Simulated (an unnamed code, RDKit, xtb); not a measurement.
# C6H8SSi: which of the isomers drawn lies lowest?

A sample of isomers of C6H8SSi is drawn. Aim: find which of them has the lowest free energy at 298.15 K, then its properties. The sample is small against all isomers, and the most stable one of this formula need not be in it.

The funnel: GFN2-xTB relaxations, single points with a density functional, relaxations at PBE-D3(BJ)/def2-SVP, harmonic vibrations (at GFN2-xTB), and a last energy at a higher level. All values are calculated.

**1. Drawing up candidates**

Isomers were taken from a list of plausible structures; this is a sample, not all of them. That gives 14 candidates.

| label | SMILES | spin |
| --- | --- | --- |
| c025 | [SiH3]SC1=C[C@@H]2C=C[C@H]12 | singlet |
| c146 | C#CC(=C=S)[SiH2]CC | singlet |
| c159 | CC(=S)C1=C[SiH2]C=C1 | singlet |
| c367 | C=Cc1ccc([SiH3])s1 | singlet |
| c416 | C#CC[C@H](S)C#C[SiH3] | singlet |
| c506 | CC(=S)C1=CC=C[SiH2]1 | singlet |
| c534 | S[SiH2]c1ccccc1 | singlet |
| c598 | c1csc([C@@H]2C[SiH2]2)c1 | singlet |
| c746 | [SiH3]S[C@]12[C@@H]3[C@H]4[C@@H]3[C@@H]1[C@H]42 | singlet |
| c774 | C#CC[Si@H](S)C#CC | singlet |
| c780 | CCC#CC([SiH3])=C=S | singlet |
| c904 | CC#CC1=CSC[SiH2]1 | singlet |
| c949 | C#C[C@@H]1[SiH2]SC12CC2 | singlet |
| c996 | C=Cc1csc([SiH3])c1 | singlet |

Candidates are built by distance geometry, with a force field where one applies, in up to four conformers (letters a to d).

**2. Search with GFN2-xTB**

All 22 starts are relaxed the same way. One of them, c367b (taken from a list of plausible isomers, embedded by distance geometry and MMFF94), in full:

File start.xyz:

```xyz
16
c367b
C     -0.753022     2.751670     1.939592
C     -1.368662     2.397902     0.865597
C     -0.914754     1.427340    -0.036952
C     -1.582533     1.046259    -1.293840
C     -0.848480     0.022681    -1.942853
C      0.274814    -0.311708    -1.342074
S      0.525364     0.525044     0.090977
Si     1.592613    -1.566413    -1.756158
H     -1.186092     3.538575     2.628845
H      0.175196     2.310142     2.290520
H     -2.326394     2.915272     0.614007
H     -2.493127     1.543550    -1.621242
H     -1.230226    -0.349297    -2.936556
H      1.670471    -2.638239    -0.742018
H      1.238116    -2.236280    -3.064030
H      2.928174    -0.913106    -1.878860
```

Run with:

```sh
$ xtb start.xyz --gfn 2 --opt
```

The program printed, cut to the lines that bear on the results:

```text
* xtb version 6.7.1
[...]
          :  # basis functions                  52          :
[...]
          :  # electrons                        42          :
[...]
          :  Hamiltonian                  GFN2-xTB          :
[...]
          :  net charge                          0          :
          :  unpaired electrons                  0          :
[...]
   *** convergence criteria satisfied after 14 iterations ***
[...]
   *** GEOMETRY OPTIMIZATION CONVERGED AFTER 9 ITERATIONS ***
[...]
   *** convergence criteria satisfied after 3 iterations ***
[...]
         ::                     SUMMARY                     ::
         :::::::::::::::::::::::::::::::::::::::::::::::::::::
         :: total energy             -21.853372222254 Eh    ::
         :: gradient norm              0.000400021281 Eh/a0 ::
         :: HOMO-LUMO gap              2.893117802178 eV    ::
         ::.................................................::
         :: SCC energy               -22.194936588846 Eh    ::
         :: -> isotropic ES            0.012935768528 Eh    ::
         :: -> anisotropic ES          0.004524446285 Eh    ::
         :: -> anisotropic XC          0.012927255289 Eh    ::
         :: -> dispersion             -0.014665467323 Eh    ::
         :: repulsion energy           0.341564366592 Eh    ::
         :: add. restraining           0.000000000000 Eh    ::
         :: total charge              -0.000000000000 e     ::
         :::::::::::::::::::::::::::::::::::::::::::::::::::::
[...]
        21        2.0000           -0.3720848             -10.1249 (HOMO)
        22                         -0.2657647              -7.2318 (LUMO)
[...]
     #   Z          covCN         q      C6AA      α(0)
     1   6          2.841    -0.086    30.158     9.000
     2   6          2.915    -0.031    28.766     8.795
     3   6          2.991     0.026    27.405     8.587
     4   6          3.109    -0.051    29.125     8.842
     5   6          3.127    -0.045    28.918     8.805
     6   6          2.878    -0.094    30.351     9.032
     7  16          2.401    -0.062   143.648    20.172
     8  14          3.699     0.443    98.584    19.016
     9   1          0.926     0.040     2.450     2.448
    10   1          0.926     0.047     2.357     2.401
    11   1          0.925     0.038     2.470     2.458
    12   1          0.926     0.030     2.584     2.514
    13   1          0.926     0.024     2.680     2.560
    14   1          0.918    -0.089     5.209     3.570
[...]
molecular dipole:
                 x           y           z       tot (Debye)
 q only:        0.171      -0.218      -0.132
   full:       -0.203      -0.016      -0.231       0.783
molecular quadrupole (traceless):
[...]
          | TOTAL ENERGY              -21.853372222254 Eh   |
          | GRADIENT NORM               0.000400021281 Eh/α |
          | HOMO-LUMO GAP               2.893117802178 eV   |
           -------------------------------------------------
[...]
```

Hardware: 4 threads of Arm Neoverse V1, shared host.

**3. What the search left**

22 of the 22 relaxations converged; 1 ended on a minimum already found. 21 distinct structures remain:

| label | start | SMILES after | spin | energy (kcal/mol) |
| --- | --- | --- | --- | --- |
| c534a | drawn | S[SiH2]c1ccccc1 | singlet | 0.0 |
| c367b | drawn | C=Cc1ccc([SiH3])s1 | singlet | 31.7 |
| c367a | drawn | C=Cc1ccc([SiH3])s1 | singlet | 32.4 |
| c996a | drawn | C=Cc1csc([SiH3])c1 | singlet | 33.2 |
| c996b | drawn | C=Cc1csc([SiH3])c1 | singlet | 33.5 |
| c598a | drawn | c1csc([C@@H]2C[SiH2]2)c1 | singlet | 46.2 |
| c506a | drawn | CC(=S)C1=CC=C[SiH2]1 | singlet | 47.5 |
| c506b | drawn | CC(=S)C1=CC=C[SiH2]1 | singlet | 48.5 |
| c159a | drawn | CC(=S)C1=C[SiH2]C=C1 | singlet | 52.5 |
| c949a | drawn | C#C[C@@H]1[SiH2]SC12CC2 | singlet | 54.2 |
| c025a | drawn | [SiH3]SC1=C[C@@H]2C=C[C@H]12 | singlet | 54.7 |
| c904a | drawn | CC#CC1=CSC[SiH2]1 | singlet | 57.5 |
| c746a | drawn | [SiH3]S[C@]12[C@@H]3[C@H]4[C@@H]3[C@@H]1[C@H]42 | singlet | 66.1 |
| c780a | drawn | CCC#CC([SiH3])=C=S | singlet | 68.1 |
| c774a | drawn | C#CC[Si@H](S)C#CC | singlet | 75.2 |
| c774b | drawn | C#CC[Si@H](S)C#CC | singlet | 75.3 |
| c774c | drawn | C#CC[Si@H](S)C#CC | singlet | 75.4 |
| c146b | drawn | C#CC(=C=S)[SiH2]CC | singlet | 80.5 |
| c146a | drawn | C#CC(=C=S)[SiH2]CC | singlet | 80.9 |
| c416a | drawn | C#CC[C@H](S)C#C[SiH3] | singlet | 90.1 |
| c416b | drawn | C#CC[C@H](S)C#C[SiH3] | singlet | 90.2 |

**4. Single points on the low minima**

A choice of the minima (the low ones first, few conformers of a pattern, up to a cap) and the lowest that fell apart get a single point at r2SCAN-D4/def2-SVP on the tight-binding geometry, and one at HF/STO-3G for comparison. The lowest singlets are also tried as triplets at the same geometry (label ending in t). The first, c534a:

File input.yaml:

```yaml
crystal:
  periodic: [false, false, false]
  atoms:
    - symbol: C
      position_ang: [-0.356005, 1.117659, -0.407352]
    - symbol: C
      position_ang: [-1.392558, 0.348108, -0.930178]
    - symbol: C
      position_ang: [-1.136123, -0.686349, -1.810970]
    - symbol: C
      position_ang: [0.167013, -0.971707, -2.184193]
    - symbol: C
      position_ang: [1.209422, -0.216566, -1.673804]
    - symbol: C
      position_ang: [0.947064, 0.818468, -0.794552]
    - symbol: S
      position_ang: [-1.314779, 1.673843, 2.698523]
    - symbol: Si
      position_ang: [-0.716541, 2.516046, 0.802859]
    - symbol: H
      position_ang: [-0.353644, 0.765495, 2.779354]
    - symbol: H
      position_ang: [0.484670, 3.315158, 1.030872]
    - symbol: H
      position_ang: [-1.871907, 3.309566, 0.414269]
    - symbol: H
      position_ang: [-2.410803, 0.559908, -0.635860]
    - symbol: H
      position_ang: [-1.952705, -1.273247, -2.206514]
    - symbol: H
      position_ang: [0.369440, -1.779997, -2.871938]
    - symbol: H
      position_ang: [2.227749, -0.434480, -1.962543]
    - symbol: H
      position_ang: [1.766091, 1.405903, -0.402977]
basis:
  gaussian:
    orbitals: def2-SVP
total_charge: 0
hamiltonian:
  xc: r2scan
  dispersion: d4
scf:
  lower_state_search: "off"
```

Run with:

```sh
$ dft run input.yaml --threads 4 --pin off --max-ram 7830MiB --events-out events.jsonl --progress --plain --runs-dir runs
```

The program printed, cut to the lines that bear on the results:

```text
Warning: RAYON_NUM_THREADS=4 ignored (pool sized by the plan → 4); use --threads N
Functional definition: r2SCAN
  name "r2SCAN"
[...]
1813 factors; their error is unknown
[...]
mean field -25050.46159248 eV, -920.5874837109 hartree, gradient 3.6e-6 eV, S^2 0.000000; 0 other end points of the search recorded, 0 dependent functions left out
reference -25050.46160451 eV, -920.5874841530 hartree; 37, 37 occupied and 123, 123 virtual orbitals, 1813 factors
Total energy: -25050.59645359 eV, -920.5924397654 hartree
Checks for a lower state left out: stability, starts, cluster_reference, orbital_swaps, neighbouring_geometries, increment
```

Wall time 2.8 s (4 threads of Arm Neoverse V1, shared host); peak memory 0.23 GiB.

Relative energies in kcal/mol, each column from its lowest structure that stays in one piece:

| label | SMILES | spin | GFN2-xTB | HF/STO-3G | r2SCAN-D4/def2-SVP |
| --- | --- | --- | --- | --- | --- |
| c534a | S[SiH2]c1ccccc1 | singlet | 0.0 | 0.0 | 0.0 |
| c367b | C=Cc1ccc([SiH3])s1 | singlet | 31.7 | 33.5 | 38.4 |
| c367a | C=Cc1ccc([SiH3])s1 | singlet | 32.4 | 34.6 | 39.6 |
| c996a | C=Cc1csc([SiH3])c1 | singlet | 33.2 | 34.4 | 40.2 |
| c534at | S[SiH2]c1ccccc1 | triplet | – | – | 92.7 |
| c367bt | C=Cc1ccc([SiH3])s1 | triplet | – | – | 99.8 |

**5. Relaxing the best candidates**

3 candidates are relaxed at PBE-D3(BJ)/def2-SVP (chosen among the lowest in one piece, one conformer a pattern). The first, c534a:

File input.yaml:

```yaml
crystal:
  periodic: [false, false, false]
  atoms:
    - {symbol: C, position_ang: [-0.356005, 1.117659, -0.407352]}
    - {symbol: C, position_ang: [-1.392558, 0.348108, -0.930178]}
    - {symbol: C, position_ang: [-1.136123, -0.686349, -1.810970]}
    - {symbol: C, position_ang: [0.167013, -0.971707, -2.184193]}
    - {symbol: C, position_ang: [1.209422, -0.216566, -1.673804]}
    - {symbol: C, position_ang: [0.947064, 0.818468, -0.794552]}
    - {symbol: S, position_ang: [-1.314779, 1.673843, 2.698523]}
    - {symbol: Si, position_ang: [-0.716541, 2.516046, 0.802859]}
    - {symbol: H, position_ang: [-0.353644, 0.765495, 2.779354]}
    - {symbol: H, position_ang: [0.484670, 3.315158, 1.030872]}
    - {symbol: H, position_ang: [-1.871907, 3.309566, 0.414269]}
    - {symbol: H, position_ang: [-2.410803, 0.559908, -0.635860]}
    - {symbol: H, position_ang: [-1.952705, -1.273247, -2.206514]}
    - {symbol: H, position_ang: [0.369440, -1.779997, -2.871938]}
    - {symbol: H, position_ang: [2.227749, -0.434480, -1.962543]}
    - {symbol: H, position_ang: [1.766091, 1.405903, -0.402977]}
basis:
  gaussian:
    orbitals: def2-SVP
scf:
  lower_state_search: off
relax:
  f_tol: 0.006
hamiltonian:
  xc: {name: PBE}
  dispersion: d3bj
```

Run with:

```sh
$ dft run input.yaml --threads 4 --pin off --max-ram 7830MiB --events-out events.jsonl --progress --plain --runs-dir runs
```

The program printed, cut to the lines that bear on the results:

```text
Warning: RAYON_NUM_THREADS=4 ignored (pool sized by the plan → 4); use --threads N
[...]
Functional definition: PBE
  name "PBE"
[...]
1813 factors; their error is unknown
[...]
mean field -25038.43454405 eV, -920.1454978335 hartree, gradient 2.8e-6 eV, S^2 0.000000; 0 other end points of the search recorded, 0 dependent functions left out
[...]
reference -25038.43458328 eV, -920.1454992749 hartree; 37, 37 occupied and 123, 123 virtual orbitals, 1813 factors
relax step   1: F+E_penalty+E_count = -25038.94430345 eV  Δ(F+E_penalty+E_count) = +0.000e0 eV  max|allowed force component| = 1.197e0 eV/Å  Δτ_max = 0.0000 Å  (20 SCF iters, accepted)
[...]
relax step   5: F+E_penalty+E_count = -25039.13607154 eV  Δ(F+E_penalty+E_count) = -3.801e-3 eV  max|allowed force component| = 8.519e-2 eV/Å  Δτ_max = 0.0879 Å  (20 SCF iters, accepted)
[...]
Atom 7 at    -0.551093     2.468213     0.895941 Å, force     0.000043    -0.000792     0.000175 eV/Å
Atom 8 at    -1.263209     0.797979     2.815265 Å, force     0.000439    -0.000463     0.000285 eV/Å
Atom 9 at     0.779992     2.876509     1.470122 Å, force    -0.000153     0.000105     0.000044 eV/Å
Atom 10 at    -1.196208     3.676038     0.274283 Å, force     0.000051    -0.000510    -0.000112 eV/Å
Atom 11 at    -2.259626     0.229581    -0.143549 Å, force    -0.000419    -0.000100    -0.000087 eV/Å
Atom 12 at    -1.883740    -1.561841    -1.848853 Å, force    -0.000051     0.000074    -0.000011 eV/Å
Atom 13 at     0.333073    -1.750006    -3.004968 Å, force    -0.000094     0.000316    -0.000005 eV/Å
Atom 14 at     2.172105    -0.138905    -2.451148 Å, force    -0.000072    -0.000112     0.000127 eV/Å
Atom 15 at     1.800862     1.650673    -0.757018 Å, force    -0.000008     0.000088    -0.000236 eV/Å
Dipole moment:     0.225572    -0.261637    -0.193582 e Å
Checks for a lower state left out: stability, starts, cluster_reference, orbital_swaps, neighbouring_geometries, increment
```

It took 34 s on 4 threads of Arm Neoverse V1, shared host; peak memory 0.23 GiB.

Energy change by step (eV): 0.0000, -0.1471, -0.1741, -0.1880, -0.1918, -0.1933, -0.1968, -0.1990, -0.2042, -0.2056, -0.2082, -0.2100, -0.2116, -0.2122, -0.2125, -0.2126, -0.2127, -0.2127, -0.2127.

After the run. Bond lengths: C1–C2 1.413 Å, C2–C3 1.403 Å, C3–C4 1.405 Å, C4–C5 1.404 Å, C1–C6 1.413 Å, C5–C6 1.404 Å, C1–Si8 1.885 Å, S7–Si8 2.166 Å, S7–H9 1.364 Å, Si8–H10 1.506 Å, Si8–H11 1.504 Å, C2–H12 1.102 Å, C3–H13 1.101 Å, C4–H14 1.101 Å, C5–H15 1.101 Å, C6–H16 1.103 Å. Some angles: C1–C2–C3 120.7°, C2–C1–C6 118.6°, C2–C1–Si8 121.2°, C6–C1–Si8 120.2°, C2–C3–C4 120.0°, C3–C4–C5 119.9°, C4–C5–C6 120.0°, C1–C6–C5 120.8°, C1–Si8–S7 111.5°, C1–C2–H12 119.4°.

**6. Ranking at PBE-D3(BJ)/def2-SVP**

| label | spin | r2SCAN-D4/def2-SVP (kcal/mol) | PBE-D3(BJ)/def2-SVP, relaxed (kcal/mol) | time |
| --- | --- | --- | --- | --- |
| c534a | singlet | 0.0 | 0.0 | 34 s |
| c367b | singlet | 38.4 | 37.5 | 14 s |
| c996a | singlet | 40.2 | 39.2 | 9 s |

c534a: Bond lengths: C1–C2 1.413 Å, C2–C3 1.403 Å, C3–C4 1.405 Å, C4–C5 1.404 Å, C1–C6 1.413 Å, C5–C6 1.404 Å, C1–Si8 1.885 Å, S7–Si8 2.166 Å, S7–H9 1.364 Å, Si8–H10 1.506 Å, Si8–H11 1.504 Å, C2–H12 1.102 Å, C3–H13 1.101 Å, C4–H14 1.101 Å, C5–H15 1.101 Å, C6–H16 1.103 Å. Some angles: C1–C2–C3 120.7°, C2–C1–C6 118.6°, C2–C1–Si8 121.2°, C6–C1–Si8 120.2°, C2–C3–C4 120.0°, C3–C4–C5 119.9°, C4–C5–C6 120.0°, C1–C6–C5 120.8°, C1–Si8–S7 111.5°, C1–C2–H12 119.4°.

c367b: Bond lengths: C1–C2 1.352 Å, C2–C3 1.453 Å, C3–C4 1.394 Å, C4–C5 1.421 Å, C5–C6 1.394 Å, C3–S7 1.750 Å, C6–S7 1.743 Å, C6–Si8 1.874 Å, C1–H9 1.099 Å, C1–H10 1.102 Å, C2–H11 1.104 Å, C4–H12 1.099 Å, C5–H13 1.099 Å, Si8–H14 1.505 Å, Si8–H15 1.503 Å, Si8–H16 1.505 Å. Some angles: C1–C2–C3 127.1°, C2–C3–C4 127.0°, C2–C3–S7 123.1°, C4–C3–S7 109.9°, C3–C4–C5 113.4°, C4–C5–C6 113.6°, C5–C6–S7 110.0°, C5–C6–Si8 127.4°, S7–C6–Si8 122.6°, C3–S7–C6 93.0°.

c996a: Bond lengths: C1–C2 1.351 Å, C2–C3 1.464 Å, C3–C4 1.393 Å, C3–C6 1.439 Å, C5–C6 1.387 Å, C4–S7 1.723 Å, C5–S7 1.748 Å, C5–Si8 1.875 Å, C1–H9 1.100 Å, C1–H10 1.101 Å, C2–H11 1.104 Å, C4–H12 1.098 Å, Si8–H13 1.505 Å, Si8–H14 1.503 Å, Si8–H15 1.505 Å, C6–H16 1.099 Å. Some angles: C1–C2–C3 126.6°, C2–C3–C4 122.8°, C2–C3–C6 126.3°, C4–C3–C6 110.8°, C3–C4–S7 112.5°, C3–C6–C5 114.4°, C6–C5–S7 109.9°, C6–C5–Si8 127.5°, S7–C5–Si8 122.6°, C4–S7–C5 92.5°.

**7. Harmonic analysis of the finalists**

The lowest few in one piece go on as finalists. In this search the thermal terms come from GFN2-xTB at its own nearest minimum. The first, c534a:

File start.xyz:

```xyz
16
c534a
C     -0.265303     1.077439    -0.344174
C     -1.289426     0.157826    -0.661659
C     -1.076738    -0.851166    -1.612752
C      0.165161    -0.956853    -2.260221
C      1.195026    -0.054018    -1.951078
C      0.981089     0.953914    -0.998106
S     -1.975583     1.892425     2.422910
Si    -0.551093     2.468213     0.895941
H     -1.263209     0.797979     2.815265
H      0.779992     2.876509     1.470122
H     -1.196208     3.676038     0.274283
H     -2.259626     0.229581    -0.143549
H     -1.883740    -1.561841    -1.848853
H      0.333073    -1.750006    -3.004968
H      2.172105    -0.138905    -2.451148
H      1.800862     1.650673    -0.757018
```

Run with:

```sh
$ xtb start.xyz --gfn 2 --ohess tight
```

The program printed, cut to the lines that bear on the results:

```text
* xtb version 6.7.1
[...]
          :  # basis functions                  52          :
[...]
          :  # electrons                        42          :
[...]
          :  Hamiltonian                  GFN2-xTB          :
[...]
          :  net charge                          0          :
          :  unpaired electrons                  0          :
[...]
   *** convergence criteria satisfied after 13 iterations ***
[...]
   *** GEOMETRY OPTIMIZATION CONVERGED AFTER 28 ITERATIONS ***
[...]
   *** convergence criteria satisfied after 3 iterations ***
[...]
         ::                     SUMMARY                     ::
         :::::::::::::::::::::::::::::::::::::::::::::::::::::
         :: total energy             -21.904524578484 Eh    ::
         :: gradient norm              0.000166621288 Eh/a0 ::
         :: HOMO-LUMO gap              3.428890456597 eV    ::
         ::.................................................::
         :: SCC energy               -22.250658127714 Eh    ::
         :: -> isotropic ES            0.021917600311 Eh    ::
         :: -> anisotropic ES          0.001796028632 Eh    ::
         :: -> anisotropic XC          0.011871282576 Eh    ::
         :: -> dispersion             -0.014465942287 Eh    ::
         :: repulsion energy           0.346133549230 Eh    ::
         :: add. restraining           0.000000000000 Eh    ::
         :: total charge               0.000000000000 e     ::
         :::::::::::::::::::::::::::::::::::::::::::::::::::::
[...]
        21        2.0000           -0.3772059             -10.2643 (HOMO)
        22                         -0.2511967              -6.8354 (LUMO)
[...]
molecular dipole:
                 x           y           z       tot (Debye)
 q only:        0.678      -0.164      -0.476
   full:        0.929      -0.345      -0.747       3.154
molecular quadrupole (traceless):
[...]
          | TOTAL ENERGY              -21.904524578491 Eh   |
          | TOTAL ENTHALPY            -21.781295600769 Eh   |
          | TOTAL FREE ENERGY         -21.825835732640 Eh   |
          | GRADIENT NORM               0.000166599921 Eh/α |
[...]
```

Hardware: 4 threads of Arm Neoverse V1, shared host.

**8. Thermal terms of the finalists**

As xtb prints them, at 298.15 K, with its own treatment of low modes:

| label | SMILES | spin | lowest mode (cm⁻¹) | zero-point (kcal/mol) | G − E (kcal/mol) |
| --- | --- | --- | --- | --- | --- |
| c534a | S[SiH2]c1ccccc1 | singlet | 25 | 71.0 | 49.4 |
| c367b | C=Cc1ccc([SiH3])s1 | singlet | 52 | 69.6 | 47.7 |
| c996a | C=Cc1csc([SiH3])c1 | singlet | 49 | 69.6 | 47.6 |

**9. Energies at the top level**

Single points at CCSD(T)/def2-SVP + MP2/def2-TZVPP - MP2/def2-SVP on the refined geometries decide the order.

c534a, CCSD(T)/def2-SVP:

File input.yaml:

```yaml
crystal:
  periodic: [false, false, false]
  atoms:
    - symbol: C
      position_ang: [-0.265303, 1.077439, -0.344174]
    - symbol: C
      position_ang: [-1.289426, 0.157826, -0.661659]
    - symbol: C
      position_ang: [-1.076738, -0.851166, -1.612752]
    - symbol: C
      position_ang: [0.165161, -0.956853, -2.260221]
    - symbol: C
      position_ang: [1.195026, -0.054018, -1.951078]
    - symbol: C
      position_ang: [0.981089, 0.953914, -0.998106]
    - symbol: S
      position_ang: [-1.975583, 1.892425, 2.422910]
    - symbol: Si
      position_ang: [-0.551093, 2.468213, 0.895941]
    - symbol: H
      position_ang: [-1.263209, 0.797979, 2.815265]
    - symbol: H
      position_ang: [0.779992, 2.876509, 1.470122]
    - symbol: H
      position_ang: [-1.196208, 3.676038, 0.274283]
    - symbol: H
      position_ang: [-2.259626, 0.229581, -0.143549]
    - symbol: H
      position_ang: [-1.883740, -1.561841, -1.848853]
    - symbol: H
      position_ang: [0.333073, -1.750006, -3.004968]
    - symbol: H
      position_ang: [2.172105, -0.138905, -2.451148]
    - symbol: H
      position_ang: [1.800862, 1.650673, -0.757018]
basis:
  gaussian:
    orbitals: def2-SVP
correlation:
  method: ccsd_t
  frozen_orbitals: {H: 0, C: 1, S: 5, Si: 5}
```

Run with:

```sh
$ dft run input.yaml --threads 4 --pin off --max-ram 7830MiB --events-out events.jsonl --progress --plain --runs-dir runs
```

The program printed, cut to the lines that bear on the results:

```text
Warning: RAYON_NUM_THREADS=4 ignored (pool sized by the plan → 4); use --threads N
Functional definition: HF
  name "HF"
[...]
1619 factors; integrals over basis functions are off by at most 1.2e-3 eV
[...]
mean field -24979.47161243 eV, -917.9786500630 hartree, gradient 2.8e-6 eV, S^2 0.000000; 0 other end points of the search recorded, 0 dependent functions left out; unrestricted orbitals would lower it
16 core orbitals not correlated: weight in the atoms' cores, before any rotation towards them, 1.000 or more for the frozen orbitals, at most 0.000 for the correlated occupied ones
reference -24979.47161243 eV, -917.9786500630 hartree; 21, 21 occupied and 123, 123 virtual orbitals, 1619 factors
second order -27.45569892 eV of doubles, -0.00000000 eV of singles
cycle   1  -28.22891611 eV  change   -7.7e-1 eV  update   1.3e-1
[...]
cycle   9  -29.26750747 eV  change    4.0e-6 eV  update   2.4e-5
perturbative correction -1.24464163 eV, -0.0457397364 hartree
Total energy: -25009.98376153 eV, -919.0999508605 hartree
```

Wall time 49 s (4 threads of Arm Neoverse V1, shared host); peak memory 1.6 GiB.

[end of part 1 of 2]
